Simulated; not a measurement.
# H8OSi3: levels of theory, part 2 of 2

The task, for H8OSi3: compare levels of theory; the runs are relaxing the atoms and phonons.

DFT PBE, Gaussian basis def2-SVP, and further levels as typed in the inputs. The steps go on from the part before.

### Step 11. Phonons

It takes the final geometry of step 10.

input.yaml reads:

```yaml
crystal:
  periodic: [false, false, false]
  atoms:
    - { symbol: Si, position_ang: [0.52498752, -0.11135411, -0.77115116] }
    - { symbol: Si, position_ang: [2.32469603, 0.56996922, 0.57996819] }
    - { symbol: O, position_ang: [-0.85250896, -0.13840798, 0.12497842] }
    - { symbol: Si, position_ang: [-2.46258721, -0.40002745, 0.27447623] }
    - { symbol: H, position_ang: [0.78261199, -1.46409827, -1.33090569] }
    - { symbol: H, position_ang: [0.3568839, 0.82139954, -1.91628118] }
    - { symbol: H, position_ang: [2.09024228, 1.93014213, 1.12436716] }
    - { symbol: H, position_ang: [2.51831877, -0.36812725, 1.71305762] }
    - { symbol: H, position_ang: [3.56708408, 0.59308014, -0.23329599] }
    - { symbol: H, position_ang: [-2.85243299, -0.11468911, 1.67198214] }
    - { symbol: H, position_ang: [-3.21295527, 0.49158753, -0.64122832] }
    - { symbol: H, position_ang: [-2.78434115, -1.8094744, -0.05183644] }
basis:
  gaussian: { orbitals: def2-TZVP }
hamiltonian:
  xc: b3lyp
phonons: {}
```

Launch:

```bash
dft run input.yaml --threads 4 --pin off --max-ram 10240MiB --backend cpu --events-out ev --progress --plain --runs-dir out
```

Standard output, cut to the lines that bear on the results:

```text
Warning: RAYON_NUM_THREADS=4 ignored (pool sized by the plan → 4); use --threads N
[...]
Functional definition: B3LYP
[...]
1286 factors; their error is unknown
[...]
mean field -25815.84566660 eV, -948.7148296389 hartree, gradient 1.5e-5 eV, S^2 0.000000; 0 other end points of the search recorded, 0 dependent functions left out
[...]
reference -25815.84599935 eV, -948.7148418672 hartree; 29, 29 occupied and 161, 161 virtual orbitals, 1286 factors
[...]
reference -25815.84590142 eV, -948.7148382685 hartree; 29, 29 occupied and 161, 161 virtual orbitals, 1286 factors
[...]
1286 factors; their error is unknown
mean field -25815.84556840 eV, -948.7148260301 hartree, gradient 2.1e-6 eV, S^2 0.000000; 0 other end points of the search recorded, 0 dependent functions left out
[...]
reference -25815.84590115 eV, -948.7148382586 hartree; 29, 29 occupied and 161, 161 virtual orbitals, 1286 factors
[...]
1286 factors; their error is unknown
```

### Step 12. The log goes on: b3lypTZVP-v

Output, continued, cut to the lines that bear on the results:

```text
mean field -25815.84556672 eV, -948.7148259685 hartree, gradient 1.9e-6 eV, S^2 0.000000; 0 other end points of the search recorded, 0 dependent functions left out
[...]
reference -25815.84589948 eV, -948.7148381970 hartree; 29, 29 occupied and 161, 161 virtual orbitals, 1286 factors
[...]
1286 factors; their error is unknown
[...]
1286 factors; their error is unknown
mean field -25815.84562642 eV, -948.7148281622 hartree, gradient 1.8e-6 eV, S^2 0.000000; 0 other end points of the search recorded, 0 dependent functions left out
[...]
reference -25815.84595919 eV, -948.7148403913 hartree; 29, 29 occupied and 161, 161 virtual orbitals, 1286 factors
[...]
1286 factors; their error is unknown
mean field -25815.84562678 eV, -948.7148281755 hartree, gradient 1.1e-6 eV, S^2 0.000000; 0 other end points of the search recorded, 0 dependent functions left out
[...]
```

### Step 13. More of the same log: b3lypTZVP-v

Output, continued, cut to the lines that bear on the results:

```text
reference -25815.84595951 eV, -948.7148404029 hartree; 29, 29 occupied and 161, 161 virtual orbitals, 1286 factors
[...]
1286 factors; their error is unknown
[...]
mean field -25815.84566058 eV, -948.7148294178 hartree, gradient 1.0e-6 eV, S^2 0.000000; 0 other end points of the search recorded, 0 dependent functions left out
[...]
reference -25815.84599334 eV, -948.7148416462 hartree; 29, 29 occupied and 161, 161 virtual orbitals, 1286 factors
[...]
Atom 10 at    -3.212955     0.491588    -0.641228 Å, force     0.000072    -0.000014    -0.000021 eV/Å
Atom 11 at    -2.784341    -1.809474    -0.051836 Å, force     0.000080     0.000034    -0.000033 eV/Å
Dipole moment:    -0.031210    -0.016840    -0.043020 e Å
Vibrations: 26.13 38.58 57.48 104.71 154.43 362.28 399.91 513.59 599.37 616.23 724.36 738.09 760.30 843.78 912.82 946.62 949.94 961.75 966.79 968.55 1000.89 1114.87 2192.42 2195.10 2211.85 2220.07 2223.65 2225.33 2226.60 2244.47 cm⁻¹, zero-point energy 1.952812 eV
```

Run time: 68 s. Hardware: 4 threads of AMD EPYC 9R45 (Zen 5), shared host; peak memory 0.51 GiB.

### Step 14. Relaxing the atoms: Hartree-Fock, Gaussian basis def2-SVP

It takes the final geometry of step 2.

input.yaml reads:

```yaml
crystal:
  periodic: [false, false, false]
  atoms:
    - { symbol: Si, position_ang: [0.51608264, -0.10193536, -0.72794483] }
    - { symbol: Si, position_ang: [2.36517646, 0.57317491, 0.56305681] }
    - { symbol: O, position_ang: [-0.837256, -0.09865635, 0.2690531] }
    - { symbol: Si, position_ang: [-2.48454241, -0.40565439, 0.26846535] }
    - { symbol: H, position_ang: [0.74262273, -1.4824891, -1.29618477] }
    - { symbol: H, position_ang: [0.31018148, 0.83905763, -1.89082168] }
    - { symbol: H, position_ang: [2.1496495, 1.95797327, 1.11248614] }
    - { symbol: H, position_ang: [2.58446398, -0.37631754, 1.71038764] }
    - { symbol: H, position_ang: [3.60179321, 0.58279332, -0.29870174] }
    - { symbol: H, position_ang: [-3.00111808, -0.14723573, 1.65302358] }
    - { symbol: H, position_ang: [-3.19103036, 0.49729278, -0.70842804] }
    - { symbol: H, position_ang: [-2.75602416, -1.83800345, -0.11026056] }
basis:
  gaussian: { orbitals: def2-SVP }
hamiltonian:
  xc: hf
relax:
  f_tol: 0.003
  max_steps: 100
output:
  orbitals: {}
```

Launch:

```bash
dft run input.yaml --threads 4 --pin off --max-ram 10240MiB --backend cpu --events-out ev --progress --plain --runs-dir out
```

Standard output:

```text
Warning: RAYON_NUM_THREADS=4 ignored (pool sized by the plan → 4); use --threads N
The last accepted step is kept in <dir> (removed where the run ends without a failure and the disk answers)
Engine: dft, x86_64-unknown-linux-gnu
Functional definition: HF
  exchange = exact_x
  correlation = 0
1101 factors; integrals over basis functions are off by at most 4.3e-4 eV
mean field evaluation 1: about -25740.4694 eV, gradient 3.3e1 eV
mean field evaluation 2: about -25740.4700 eV, gradient 3.3e1 eV
mean field evaluation 4: about -25743.3419 eV, gradient 3.4e0 eV
mean field evaluation 8: about -25743.3907 eV, gradient 4.4e-3 eV
mean field -25743.39074343 eV, -946.0521603242 hartree, gradient 1.2e-5 eV, S^2 0.000000; 0 other end points of the search recorded, 0 dependent functions left out
the calculation of the forces begins
reference -25743.39074343 eV, -946.0521603242 hartree; 29, 29 occupied and 79, 79 virtual orbitals, 1101 factors
relax step   1: F+E_penalty+E_count = -25743.39074343 eV  Δ(F+E_penalty+E_count) = +0.000e0 eV  max|allowed force component| = 7.496e-1 eV/Å  Δτ_max = 0.0000 Å  (28 SCF iters, accepted)
these checks for a lower state are left out or cut short: starts, cluster_reference, orbital_swaps, neighbouring_geometries, increment
1101 factors; integrals over basis functions are off by at most 4.2e-4 eV
mean field -25743.45826819 eV, -946.0546418131 hartree, gradient 2.6e-5 eV, S^2 0.000000; 0 other end points of the search recorded, 0 dependent functions left out
the calculation of the forces begins
reference -25743.45826819 eV, -946.0546418131 hartree; 29, 29 occupied and 79, 79 virtual orbitals, 1101 factors
relax step   2: F+E_penalty+E_count = -25743.45826819 eV  Δ(F+E_penalty+E_count) = -6.752e-2 eV  max|allowed force component| = 4.390e-1 eV/Å  Δτ_max = 0.0394 Å  (21 SCF iters, accepted)
these checks for a lower state are left out or cut short: starts, cluster_reference, orbital_swaps, neighbouring_geometries, increment
1101 factors; integrals over basis functions are off by at most 4.1e-4 eV
mean field evaluation 16: about -25743.4632 eV, gradient 1.3e0 eV
mean field -25743.46749331 eV, -946.0549808302 hartree, gradient 8.9e-6 eV, S^2 0.000000; 0 other end points of the search recorded, 0 dependent functions left out
the calculation of the forces begins
reference -25743.46749331 eV, -946.0549808302 hartree; 29, 29 occupied and 79, 79 virtual orbitals, 1101 factors
relax step   3: F+E_penalty+E_count = -25743.46749331 eV  Δ(F+E_penalty+E_count) = -9.225e-3 eV  max|allowed force component| = 1.581e-1 eV/Å  Δτ_max = 0.0211 Å  (21 SCF iters, accepted)
these checks for a lower state are left out or cut short: starts, cluster_reference, orbital_swaps, neighbouring_geometries, increment
1101 factors; integrals over basis functions are off by at most 4.0e-4 eV
mean field -25743.46946134 eV, -946.0550531539 hartree, gradient 2.6e-5 eV, S^2 0.000000; 0 other end points of the search recorded, 0 dependent functions left out
the calculation of the forces begins
reference -25743.46946134 eV, -946.0550531539 hartree; 29, 29 occupied and 79, 79 virtual orbitals, 1101 factors
relax step   4: F+E_penalty+E_count = -25743.46946134 eV  Δ(F+E_penalty+E_count) = -1.968e-3 eV  max|allowed force component| = 8.685e-2 eV/Å  Δτ_max = 0.0114 Å  (21 SCF iters, accepted)
these checks for a lower state are left out or cut short: starts, cluster_reference, orbital_swaps, neighbouring_geometries, increment
1101 factors; integrals over basis functions are off by at most 4.0e-4 eV
mean field -25743.47663236 eV, -946.0553166841 hartree, gradient 1.9e-5 eV, S^2 0.000000; 0 other end points of the search recorded, 0 dependent functions left out
the calculation of the forces begins
reference -25743.47663236 eV, -946.0553166841 hartree; 29, 29 occupied and 79, 79 virtual orbitals, 1101 factors
relax step   5: F+E_penalty+E_count = -25743.47663236 eV  Δ(F+E_penalty+E_count) = -7.171e-3 eV  max|allowed force component| = 7.599e-2 eV/Å  Δτ_max = 0.0668 Å  (22 SCF iters, accepted)
these checks for a lower state are left out or cut short: starts, cluster_reference, orbital_swaps, neighbouring_geometries, increment
1101 factors; integrals over basis functions are off by at most 3.8e-4 eV
mean field evaluation 32: about -25743.4502 eV, gradient 8.0e-2 eV
mean field -25743.45076435 eV, -946.0543660522 hartree, gradient 1.7e-5 eV, S^2 0.000000; 0 other end points of the search recorded, 0 dependent functions left out
the calculation of the forces begins
reference -25743.45076435 eV, -946.0543660522 hartree; 29, 29 occupied and 79, 79 virtual orbitals, 1101 factors
relax step   6: F+E_penalty+E_count = -25743.45076435 eV  Δ(F+E_penalty+E_count) = +2.587e-2 eV  max|allowed force component| = 1.145e0 eV/Å  Δτ_max = 0.1058 Å  (27 SCF iters, rejected (line search))
these checks for a lower state are left out or cut short: starts, cluster_reference, orbital_swaps, neighbouring_geometries, increment
1101 factors; integrals over basis functions are off by at most 3.9e-4 eV
mean field -25743.48015118 eV, -946.0554459982 hartree, gradient 9.6e-6 eV, S^2 0.000000; 0 other end points of the search recorded, 0 dependent functions left out
the calculation of the forces begins
reference -25743.48015118 eV, -946.0554459982 hartree; 29, 29 occupied and 79, 79 virtual orbitals, 1101 factors
relax step   7: F+E_penalty+E_count = -25743.48015118 eV  Δ(F+E_penalty+E_count) = -3.519e-3 eV  max|allowed force component| = 1.507e-2 eV/Å  Δτ_max = 0.0529 Å  (22 SCF iters, accepted)
these checks for a lower state are left out or cut short: starts, cluster_reference, orbital_swaps, neighbouring_geometries, increment
1101 factors; integrals over basis functions are off by at most 3.7e-4 eV
mean field -25743.48246838 eV, -946.0555311537 hartree, gradient 2.5e-5 eV, S^2 0.000000; 0 other end points of the search recorded, 0 dependent functions left out
the calculation of the forces begins
reference -25743.48246838 eV, -946.0555311537 hartree; 29, 29 occupied and 79, 79 virtual orbitals, 1101 factors
relax step   8: F+E_penalty+E_count = -25743.48246838 eV  Δ(F+E_penalty+E_count) = -2.317e-3 eV  max|allowed force component| = 1.307e-1 eV/Å  Δτ_max = 0.0976 Å  (21 SCF iters, accepted)
these checks for a lower state are left out or cut short: starts, cluster_reference, orbital_swaps, neighbouring_geometries, increment
1101 factors; integrals over basis functions are off by at most 3.7e-4 eV
mean field -25743.48245713 eV, -946.0555307404 hartree, gradient 1.0e-5 eV, S^2 0.000000; 0 other end points of the search recorded, 0 dependent functions left out
the calculation of the forces begins
reference -25743.48245713 eV, -946.0555307404 hartree; 29, 29 occupied and 79, 79 virtual orbitals, 1101 factors
relax step   9: F+E_penalty+E_count = -25743.48245713 eV  Δ(F+E_penalty+E_count) = +1.125e-5 eV  max|allowed force component| = 9.574e-2 eV/Å  Δτ_max = 0.0248 Å  (22 SCF iters, rejected (line search))
these checks for a lower state are left out or cut short: starts, cluster_reference, orbital_swaps, neighbouring_geometries, increment
1101 factors; integrals over basis functions are off by at most 3.7e-4 eV
mean field -25743.48311257 eV, -946.0555548275 hartree, gradient 1.7e-5 eV, S^2 0.000000; 0 other end points of the search recorded, 0 dependent functions left out
the calculation of the forces begins
reference -25743.48311257 eV, -946.0555548275 hartree; 29, 29 occupied and 79, 79 virtual orbitals, 1101 factors
relax step  10: F+E_penalty+E_count = -25743.48311257 eV  Δ(F+E_penalty+E_count) = -6.442e-4 eV  max|allowed force component| = 5.844e-2 eV/Å  Δτ_max = 0.0124 Å  (21 SCF iters, accepted)
these checks for a lower state are left out or cut short: starts, cluster_reference, orbital_swaps, neighbouring_geometries, increment
1101 factors; integrals over basis functions are off by at most 3.6e-4 eV
mean field -25743.48346068 eV, -946.0555676201 hartree, gradient 7.2e-6 eV, S^2 0.000000; 0 other end points of the search recorded, 0 dependent functions left out
the calculation of the forces begins
reference -25743.48346068 eV, -946.0555676201 hartree; 29, 29 occupied and 79, 79 virtual orbitals, 1101 factors
relax step  11: F+E_penalty+E_count = -25743.48346068 eV  Δ(F+E_penalty+E_count) = -3.481e-4 eV  max|allowed force component| = 1.930e-3 eV/Å  Δτ_max = 0.0205 Å  (22 SCF iters, accepted)
these checks for a lower state are left out or cut short: starts, cluster_reference, orbital_swaps, neighbouring_geometries, increment
1101 factors; integrals over basis functions are off by at most 3.6e-4 eV
mean field evaluation 64: about -25743.4836 eV, gradient 1.0e-2 eV
mean field -25743.48363326 eV, -946.0555739624 hartree, gradient 1.5e-5 eV, S^2 0.000000; 0 other end points of the search recorded, 0 dependent functions left out
the calculation of the forces begins
reference -25743.48363326 eV, -946.0555739624 hartree; 29, 29 occupied and 79, 79 virtual orbitals, 1101 factors
relax step  12: F+E_penalty+E_count = -25743.48363326 eV  Δ(F+E_penalty+E_count) = -1.726e-4 eV  max|allowed force component| = 8.664e-3 eV/Å  Δτ_max = 0.0322 Å  (20 SCF iters, accepted)
these checks for a lower state are left out or cut short: starts, cluster_reference, orbital_swaps, neighbouring_geometries, increment
1101 factors; integrals over basis functions are off by at most 3.5e-4 eV
mean field -25743.48357899 eV, -946.0555719682 hartree, gradient 2.6e-5 eV, S^2 0.000000; 0 other end points of the search recorded, 0 dependent functions left out
the calculation of the forces begins
reference -25743.48357899 eV, -946.0555719682 hartree; 29, 29 occupied and 79, 79 virtual orbitals, 1101 factors
relax step  13: F+E_penalty+E_count = -25743.48357899 eV  Δ(F+E_penalty+E_count) = +5.427e-5 eV  max|allowed force component| = 1.698e-2 eV/Å  Δτ_max = 0.0197 Å  (21 SCF iters, rejected (line search))
these checks for a lower state are left out or cut short: starts, cluster_reference, orbital_swaps, neighbouring_geometries, increment
1101 factors; integrals over basis functions are off by at most 3.6e-4 eV
mean field -25743.48366092 eV, -946.0555749787 hartree, gradient 1.6e-5 eV, S^2 0.000000; 0 other end points of the search recorded, 0 dependent functions left out
the calculation of the forces begins
reference -25743.48366092 eV, -946.0555749787 hartree; 29, 29 occupied and 79, 79 virtual orbitals, 1101 factors
relax step  14: F+E_penalty+E_count = -25743.48366092 eV  Δ(F+E_penalty+E_count) = -2.765e-5 eV  max|allowed force component| = 2.727e-3 eV/Å  Δτ_max = 0.0096 Å  (21 SCF iters, accepted)
these checks for a lower state are left out or cut short: starts, cluster_reference, orbital_swaps, neighbouring_geometries, increment
1101 factors; integrals over basis functions are off by at most 3.5e-4 eV
mean field -25743.48365685 eV, -946.0555748291 hartree, gradient 1.6e-5 eV, S^2 0.000000; 0 other end points of the search recorded, 0 dependent functions left out
the calculation of the forces begins
reference -25743.48365685 eV, -946.0555748291 hartree; 29, 29 occupied and 79, 79 virtual orbitals, 1101 factors
relax step  15: F+E_penalty+E_count = -25743.48365685 eV  Δ(F+E_penalty+E_count) = +4.070e-6 eV  max|allowed force component| = 8.590e-3 eV/Å  Δτ_max = 0.0088 Å  (21 SCF iters, rejected (line search))
these checks for a lower state are left out or cut short: starts, cluster_reference, orbital_swaps, neighbouring_geometries, increment
1101 factors; integrals over basis functions are off by at most 3.6e-4 eV
mean field -25743.48366767 eV, -946.0555752271 hartree, gradient 1.6e-5 eV, S^2 0.000000; 0 other end points of the search recorded, 0 dependent functions left out
the calculation of the forces begins
reference -25743.48366767 eV, -946.0555752271 hartree; 29, 29 occupied and 79, 79 virtual orbitals, 1101 factors
relax step  16: F+E_penalty+E_count = -25743.48366767 eV  Δ(F+E_penalty+E_count) = -6.759e-6 eV  max|allowed force component| = 2.664e-3 eV/Å  Δτ_max = 0.0044 Å  (21 SCF iters, accepted)
these checks for a lower state are left out or cut short: starts, cluster_reference, orbital_swaps, neighbouring_geometries, increment
1101 factors; integrals over basis functions are off by at most 3.5e-4 eV
mean field -25743.48366842 eV, -946.0555752544 hartree, gradient 1.6e-5 eV, S^2 0.000000; 0 other end points of the search recorded, 0 dependent functions left out
the calculation of the forces begins
reference -25743.48366842 eV, -946.0555752544 hartree; 29, 29 occupied and 79, 79 virtual orbitals, 1101 factors
relax step  17: F+E_penalty+E_count = -25743.48366842 eV  Δ(F+E_penalty+E_count) = -7.437e-7 eV  max|allowed force component| = 2.535e-3 eV/Å  Δτ_max = 0.0038 Å  (21 SCF iters, accepted)
1101 factors; integrals over basis functions are off by at most 3.5e-4 eV
mean field evaluation 96: about -25742.6447 eV, gradient 2.1e1 eV
mean field -25743.48366842 eV, -946.0555752544 hartree, gradient 1.6e-5 eV, S^2 0.000000; 1 other end points of the search recorded, 0 dependent functions left out
the calculation of the forces begins
reference -25743.48366842 eV, -946.0555752544 hartree; 29, 29 occupied and 79, 79 virtual orbitals, 1101 factors
Total energy: -25743.48366842 eV, -946.0555752544 hartree
Atom 0 at     0.558203    -0.127476    -0.857388 Å, force    -0.001996     0.002535     0.000803 eV/Å
Atom 1 at     2.287219     0.567850     0.598031 Å, force     0.001061    -0.002135     0.000567 eV/Å
Atom 2 at    -0.859646    -0.177607    -0.022389 Å, force     0.001856    -0.000270    -0.001657 eV/Å
Atom 3 at    -2.453010    -0.391557     0.300562 Å, force    -0.001752    -0.000640     0.000217 eV/Å
Atom 4 at     0.859148    -1.469938    -1.412801 Å, force     0.000609    -0.000033     0.000817 eV/Å
Atom 5 at     0.434056     0.813923    -1.997392 Å, force    -0.000436    -0.000128    -0.000562 eV/Å
Atom 6 at     1.994222     1.918021     1.140450 Å, force    -0.000246    -0.001021    -0.000836 eV/Å
Atom 7 at     2.422462    -0.383238     1.729477 Å, force     0.000574     0.001055    -0.000058 eV/Å
Atom 8 at     3.576278     0.619204    -0.138292 Å, force     0.000157     0.000388     0.000431 eV/Å
Atom 9 at    -2.708068    -0.075304     1.720805 Å, force    -0.000114     0.000193     0.000474 eV/Å
Atom 10 at    -3.269272     0.501267    -0.552563 Å, force     0.000205     0.000329    -0.000158 eV/Å
Atom 11 at    -2.841592    -1.795144     0.035631 Å, force     0.000082    -0.000272    -0.000039 eV/Å
Dipole moment:    -0.044391    -0.023100    -0.058002 e Å
```

Wall time 6.8 s (4 threads of AMD EPYC 9R45 (Zen 5), shared host); peak memory 0.23 GiB.

Relaxation path:

```csv
step,E - E(step 1) (eV),largest force component (eV/Å)
1,0.0000,0.7496
2,-0.0675,0.4390
3,-0.0768,0.1581
4,-0.0787,0.0868
5,-0.0859,0.0760
6,-0.0600,1.1455
7,-0.0894,0.0151
8,-0.0917,0.1307
9,-0.0917,0.0957
10,-0.0924,0.0584
11,-0.0927,0.0019
12,-0.0929,0.0087
13,-0.0928,0.0170
14,-0.0929,0.0027
15,-0.0929,0.0086
16,-0.0929,0.0027
17,-0.0929,0.0025
```

Step 1 is the start. Steps 6, 9, 13, 15 were tried and not accepted.

Before: Bond lengths: Si1–Si2 2.354 Å, Si1–O3 1.681 Å, O3–Si4 1.676 Å, Si1–H5 1.510 Å, Si1–H6 1.510 Å, Si2–H7 1.505 Å, Si2–H8 1.505 Å, Si2–H9 1.507 Å, Si4–H10 1.500 Å, Si4–H11 1.506 Å, Si4–H12 1.506 Å. Angles (14 of 19 angles, heavy atoms first): Si2–Si1–O3 107.9°, Si1–O3–Si4 142.3°, Si1–Si2–H7 110.6°, Si1–Si2–H8 110.6°, Si1–Si2–H9 109.4°, Si2–Si1–H5 110.5°, Si2–Si1–H6 110.5°, O3–Si1–H5 110.2°, O3–Si1–H6 110.2°, O3–Si4–H10 107.9°, O3–Si4–H11 110.6°, O3–Si4–H12 110.6°, H7–Si2–H8 108.8°, H7–Si2–H9 108.7°.

After: Bond lengths: Si1–Si2 2.365 Å, Si1–O3 1.646 Å, O3–Si4 1.640 Å, Si1–H5 1.484 Å, Si1–H6 1.484 Å, Si2–H7 1.484 Å, Si2–H8 1.484 Å, Si2–H9 1.485 Å, Si4–H10 1.477 Å, Si4–H11 1.480 Å, Si4–H12 1.480 Å. Angles (14 of 19 angles, heavy atoms first): Si2–Si1–O3 109.1°, Si1–O3–Si4 160.2°, Si1–Si2–H7 110.4°, Si1–Si2–H8 110.3°, Si1–Si2–H9 109.9°, Si2–Si1–H5 110.4°, Si2–Si1–H6 110.3°, O3–Si1–H5 109.7°, O3–Si1–H6 109.7°, O3–Si4–H10 109.2°, O3–Si4–H11 110.1°, O3–Si4–H12 110.1°, H7–Si2–H8 108.8°, H7–Si2–H9 108.7°.

### Step 15. Summary of results

What follows sums up all 2 parts.

| step | level | energy above the lowest (eV) | charge | 2S+1 typed | ⟨S²⟩ | dipole (D) | time |
| --- | --- | --- | --- | --- | --- | --- | --- |
| 2 | PBE, Gaussian basis def2-SVP | 0.000 | 0 | 1 | 0.00 | 0.44 | 6.2 s |
| 3 | PBE, Gaussian basis def2-SVP | 0.000 | 0 | 1 | 0.00 | 0.44 | 22 s |
| 6 | PBE, Gaussian basis def2-TZVP | 0.000 | 0 | 1 | 0.00 | 0.29 | 6.8 s |
| 7 | PBE, Gaussian basis def2-TZVP | 0.000 | 0 | 1 | 0.00 | 0.29 | 40 s |
| 10 | B3LYP, Gaussian basis def2-TZVP | 0.000 | 0 | 1 | 0.00 | 0.27 | 19 s |
| 11 | B3LYP, Gaussian basis def2-TZVP | 0.000 | 0 | 1 | 0.00 | 0.27 | 68 s |
| 14 | Hartree-Fock, Gaussian basis def2-SVP | n/a | 0 | 1 | 0.00 | 0.37 | 6.8 s |

Energies compare only among runs of one formula, size, charge, level and basis; each such set counts from its lowest member.

In words: The rows set the runs side by side; convergence of the settings was not tested in this session.
